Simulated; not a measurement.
# Ca3GeMo: a trial structure relaxed, part 2 of 2

Where does Ca3GeMo go from the start given, cubic perovskite type (Pm-3m, No. 221)?

DFT PBE, scalar-relativistic, plane waves, PAW.

## 4. Relaxing cell and atoms

input.yaml reads:

```yaml
crystal:
  lattice:
    - [5.5035451095, 0.0, 0.0]
    - [0.0, 5.5035451095, 0.0]
    - [0.0, 0.0, 5.5035451095]
  atoms:
    - { symbol: Ca, position: [0.0, 0.5, 0.5] }
    - { symbol: Ca, position: [0.5, 0.0, 0.5] }
    - { symbol: Ca, position: [0.5, 0.5, 0.0] }
    - { symbol: Ge, position: [0.5, 0.5, 0.5] }
    - { symbol: Mo, position: [0.0, 0.0, 0.0] }
basis:
  ecutwfc: 420
kpoints:
  mp_grid: { grid: [8, 8, 8] }
hamiltonian:
  xc: pbe
scf:
  occupations: { method: gaussian, width: 0.1 }
output:
  forces: true
  stress: true
  eigenvalues: true
relax:
  adjacent_minimum: "off"
  f_tol: 0.01
  max_steps: 80
  cell: { stress_tol: 0.05 }
```

Launch:

```console
dft run input.yaml --threads 1 --pin off --max-ram 2560MiB --backend cpu --events-out ev --progress --plain --runs-dir out
```

Standard output, shortened:

```text
Warning: RAYON_NUM_THREADS=1 ignored (pool sized by the plan → 1); use --threads N
[...]
Pseudopotentials: kind: paw
Pseudopotential: Ca, paw, valence charge 10, recommended cutoff 420 eV (normal), Ca.paw
Pseudopotential: Ge, paw, valence charge 14, recommended cutoff 420 eV (normal), Ge.paw
Pseudopotential: Mo, paw, valence charge 14, recommended cutoff 420 eV (normal), Mo.paw
Functional definition: PBE
[...]
Crystal: 5 atoms, lattice volume = 166.697 Å³
Basis set: ecut = 420 eV, 3239 PW (Γ), exchange–correlation on 80×80×80 points (8 copies of the dense FFT grid, shifted against one another)
Bands: 35, of which v1, the nominal top of the filled ones, is band 29 counted from 1 (28 counted from 0)
Symmetry: 48 space group operations
Space group: Pm-3m (ITA 221), of the structure as read, at distance tolerance 5.5e-5 Å
k-points: 35 of 512
[...]
--- Stress (GPa, compression-positive) ---
        0.000524       0.000000       0.000000
        0.000000       0.000524       0.000000
        0.000000       0.000000       0.000524
  P = ⅓ Tr σ = 0.0005 GPa (0.005 kbar)
--- Band table (eV; the first three rows and the last of 35) ---
[...]
--- Relaxed structure (3 steps of the walk, 3 accepted, 1 SCFs on fresh bases) ---
  F+E_penalty+E_count = -14696.98151133 eV   max|allowed force component| = 8.152e-30 eV/Å   (the final SCF, on the basis selected at the relaxed cell)
  cell:  # Å, volume = 167.8854 Å³
    - [5.516593206206086, -3.209883240645393e-35, -1.0913603018194335e-33]
    - [-3.209883240645393e-35, 5.516593206206086, 0.0]
    - [-1.0913603018194335e-33, 0.0, 5.516593206206086]
  atoms:
    - { symbol: Ca, position: [-8.165348783375435e-36, 0.5, 0.5] }
    - { symbol: Ca, position: [0.5, -2.4641856152511746e-35, 0.5] }
    - { symbol: Ca, position: [0.5, 0.5, 8.74858798316005e-36] }
    - { symbol: Ge, position: [0.5, 0.5, 0.5] }
    - { symbol: Mo, position: [3.849378712631925e-35, -1.312288197483394e-36, -2.916195994369709e-36] }
```

Run time: 52 s. Hardware: 1 thread of Arm Neoverse V2, shared host; peak memory 0.5 GiB.

Relaxation path:

```csv
step,E - E(step 1) (eV/cell),largest force component (eV/Å),pressure (GPa),volume (Å³)
1,0.0000,0.0000,0.22,166.70
2,-0.0007,0.0000,0.05,167.61
3,-0.0007,0.0000,0.00,167.89
4,-0.0008,0.0000,0.00,167.89
```

Step 1 is the start. Step 4 repeats the geometry before it on a plane-wave basis chosen anew for that cell, so its energy need not be comparable with the rows above.

|  | before | after | change |
| --- | --- | --- | --- |
| a (Å) | 5.504 | 5.517 | +0.2 % |
| b (Å) | 5.504 | 5.517 | +0.2 % |
| c (Å) | 5.504 | 5.517 | +0.2 % |
| volume (Å³/atom) | 33.34 | 33.58 | +0.7 % |
| shortest distance (Å) | 2.752 | 2.758 | +0.2 % |
| space group (0.01 Å) | Pm-3m | Pm-3m | same |

The run keeps the 48 symmetry operations of the start, so it could not have lowered the symmetry.

## 5. Variant: hubbard.sites [{species: Mo, l: d, u_eff: 8.0}], hubbard.double_counting fll, occupations.method tetrahedron, width left out

input.yaml reads:

```yaml
crystal:
  lattice:
    - [5.5165932062, 0.0, 0.0]
    - [0.0, 5.5165932062, 0.0]
    - [0.0, 0.0, 5.5165932062]
  atoms:
    - { symbol: Ca, position: [0.0, 0.5, 0.5] }
    - { symbol: Ca, position: [0.5, 0.0, 0.5] }
    - { symbol: Ca, position: [0.5, 0.5, 0.0] }
    - { symbol: Ge, position: [0.5, 0.5, 0.5] }
    - { symbol: Mo, position: [0.0, 0.0, 0.0] }
basis:
  ecutwfc: 420
kpoints:
  mp_grid: { grid: [8, 8, 8] }
hamiltonian:
  xc: pbe
  hubbard: { sites: [{ species: Mo, l: d, u_eff: 8.0 }], double_counting: fll }
scf:
  occupations: { method: tetrahedron }
output:
  forces: true
  eigenvalues: true
  stress: true
```

Launch:

```console
dft run input.yaml --threads 1 --pin off --max-ram 2560MiB --backend cpu --events-out ev --progress --plain --runs-dir out
```

Standard output, shortened:

```text
Warning: output.forces, output.stress, relax.cell or npt_langevin: where a Kohn–Sham band that disperses or a degenerate level is filled in part under the method tetrahedron, the forces or the stress that this run publishes need not agree with its energy (scf.occupations.method in the [...]
Warning: RAYON_NUM_THREADS=1 ignored (pool sized by the plan → 1); use --threads N
Ca: projections on atomic orbitals take those of the free atom [Ne] 3s2 3p6 4s2, of charge +0.00 (hamiltonian.pseudopotentials.projection_atoms); the dataset's partial waves leave at most 2.9e-7 of an orbital's norm unspanned inside its sphere
Ge: projections on atomic orbitals take those of the free atom [Ar] 3d10 4s2 4p2, of charge +0.00 (hamiltonian.pseudopotentials.projection_atoms); the dataset's partial waves leave at most 1.2e-6 of an orbital's norm unspanned inside its sphere
[...]
SCF iter  15: F=-14692.907185 eV  HF=-14692.907185 eV  |F-HF|=2.22e-8  |Δ(HF+E_count)|=   1.94e-7  Δρ=3.77e-6  dr2=6.29e-8  ethr=1.72e-10  ⟨swp⟩=8.3  Hψ=6455  notcnv=0
[...]
SCF converged after 15 iterations
Stability not checked: this state was not tested for a lower state beside it, because cold or Methfessel-Paxton smearing, or corrected tetrahedra, fill the levels in a way that the test cannot read (fill_not_monotonic; see scf.lower_state_search)
Free energy (F): -14692.907185 eV
[...]
E sigma→0 (E₀):  -14692.907185 eV
Entropy (-TS):   -0.000114 eV (-0.023 meV/atom)
Fermi energy:    6.709390 eV
[...]
--- Forces (eV/Å), atoms counted from 1 ---
  atom   1  Ca     0.00000000     0.00000000     0.00000000
  atom   2  Ca    -0.00000000    -0.00000000     0.00000000
  atom   3  Ca    -0.00000000    -0.00000000    -0.00000000
  atom   4  Ge     0.00000000     0.00000000    -0.00000000
  atom   5  Mo    -0.00000000    -0.00000000    -0.00000000
[...]
--- Stress (GPa, compression-positive) ---
        3.729915      -0.000000       0.000000
        0.000000       3.729915       0.000000
        0.000000       0.000000       3.729915
  P = ⅓ Tr σ = 3.7299 GPa (37.299 kbar)
--- Band table (eV; the first three rows and the last of 35) ---
[...]
Occupation matrices written to <dir>
```

Wall time 30 s (1 thread of Arm Neoverse V2, shared host); peak memory 0.59 GiB.

| run | ending | energy change | pressure (GPa) | gap (eV) | force (eV/Å) | cycles | time |
| --- | --- | --- | --- | --- | --- | --- | --- |
| step 4 | converged | 0 | 0.0 | 0.00 | 0.00 | - | 52 s |
| variant | converged | +807.8 meV/atom (σ→0) (Hubbard term changed: no physical gain or loss) | 3.7 | 0.00 | 0.00 | 15 | 30 s |

Changing the Hubbard U, double counting of the Hubbard term and smearing moves the energy by +807.8 meV/atom (σ→0 values), and the pressure goes from 0.0 to 3.7 GPa. The U term adds an energy of its own, so the shift says nothing about which run is better.

## 6. Results

The summary covers parts 1 to 2. Changes of volume or cell count from the first structure of part 1.

Formation energies count from the elements, computed with the same settings in runs not shown here.

```
                          quantity                                                                      value
                              cell  a = 5.517 Å, b = 5.517 Å, c = 5.517 Å, α = 90.00°, β = 90.00°, γ = 90.00°
                       space group                                                            Pm-3m (No. 221)
                            volume                                                              33.58 Å³/atom
                   gap on the mesh                                                               none (metal)
formation energy from the elements                                                             +0.928 eV/atom
```

The space group stayed Pm-3m, and from the first guess the volume went from 22.20 to 33.58 Å³/atom. The formation energy of +0.93 eV/atom is positive, so the elements lie lower than this structure; another structure of the compound can lie lower.
